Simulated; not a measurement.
This script makes an atomisation energy of CH₂BCl, SMILES B[C]Cl with the Python package of the program (0.2.0).

The script reads `ch2bcl.xyz`:
```text
5

B    -0.61100    0.00550    0.06560
C     0.77500   -0.60000    0.54000
Cl    2.09740    0.13540   -0.39420
H    -0.81950    1.16370    0.17040
H    -1.44200   -0.70460   -0.38170
```

`tae.py`:
```python
"""Energy to split CH2BCl into its atoms."""

from collections import Counter

import dft as az


def energy(molecule, charge=0, unpaired=0):
    calc = molecule.calculation().basis(gaussian="cc-pVTZ").functional("pbe0")
    if charge:
        calc = calc.charge(charge)
    if unpaired:
        calc = calc.spin("collinear", total=unpaired)
    return calc.run().report["free_energy_ev"]

molecule = az.Crystal.molecule_from_extxyz("ch2bcl.xyz")

# Hund ground states
unpaired = {"B": 1, "C": 2, "Cl": 1, "H": 1}
counts = Counter(site.symbol for site in molecule.cartesian_sites)
atom_energy = {s: energy(az.Crystal.molecule().atom(s, (0, 0, 0)), 0, unpaired[s]) for s in counts}
whole = energy(molecule, 0, 2)
for s, e in atom_energy.items():
    print(f"{s:2s} x{counts[s]}  {e:14.5f} eV")
print(f"CH2BCl: {whole:.5f} eV")
split = sum(counts[s] * e for s, e in atom_energy.items()) - whole
print(f"atomisation energy (no zero-point term): {23.060548 * split:.1f} kcal/mol, {split / sum(counts.values()):.3f} eV an atom")
```

What does it cost to take this molecule apart into atoms?

357.9 kcal/mol from the electronic energies, without the zero-point term.

The output:

`python tae.py` gives:
```text
B  x1      -669.89163 eV
C  x1     -1028.71112 eV
Cl x1    -12517.37885 eV
H  x2       -13.63395 eV
CH2BCl: -14258.76829 eV
atomisation energy (no zero-point term): 357.9 kcal/mol, 3.104 eV an atom
```

Notes:
- Total energies depend on the basis set; only differences at equal settings carry meaning.
- The geometry is a force-field or estimated start, not a minimum of this method, and the basis set is short of its limit. All parts are taken at fixed geometry, without zero-point energy.
- The run takes the species as open-shell (spin multiplicity 3), which needn't be its ground state.
- For Al to Cl the sets with a tight d function, cc-pV(X+d)Z, are usual.
- It ran for 5.1 s on 1 thread of Arm Neoverse V1, on a shared host, peak memory 0.28 GiB.
